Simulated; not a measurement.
# YIn: the cost of one run

Program: an electronic-structure code. Level of theory: DFT PBEsol, scalar-relativistic, plane waves, PAW. These are calculated values, not measurements.

## 1. The system as given

Symmetry: P4/mmm, No. 123, tetragonal system. The conventional cell has a = 3.542 Å, b = 3.542 Å, c = 4.195 Å, α = 90.00°, β = 90.00°, γ = 90.00°. Y (site symmetry 4/mmm) is surrounded by 8 In at 3.27 Å and 4 Y at 3.54 Å. In (site symmetry 4/mmm) is surrounded by 8 Y at 3.27 Å and 4 In at 3.54 Å.

Structure file:

```
CELL_PARAMETERS angstrom
3.54244 0.00000 0.00000
0.00000 3.54244 0.00000
0.00000 0.00000 4.19496
ATOMIC_POSITIONS crystal
Y 0.00000 0.00000 0.00000
In 0.50000 0.50000 0.50000
```

The structure comes from the Materials Project (structure only).

## 2. A distortion that keeps the symmetry

What differs from the listed cell: strain xx, yy, zz, yz, xz, xy = +7.4, +7.4, -1.6, +0.0, +0.0, +0.0 %.

input.yaml reads:

```yaml
crystal:
  lattice:
    - [3.8058859056, 0.0, 0.0]
    - [0.0, 3.8058859056, 0.0]
    - [0.0, 0.0, 4.1293935332]
  atoms:
    - { symbol: "Y", position: [0.0, 0.0, 0.0] }
    - { symbol: In, position: [0.5, 0.5, 0.5] }
basis:
  ecutwfc: 420
kpoints:
  mp_grid: { grid: [12, 12, 10] }
hamiltonian:
  xc: pbesol
scf:
  occupations: { method: gaussian, width: 0.1 }
output:
  forces: true
  stress: true
  eigenvalues: true
```

Launch:

```sh
> dft run input.yaml --threads 1 --pin off --max-ram 1331MiB --backend cpu --events-out ev --progress --plain --runs-dir out
```

**Question.** How long does this run take on 1 thread of an x86-64 CPU, shared host, and how much memory does it need?

About 16 s, with a peak of 0.45 GiB.
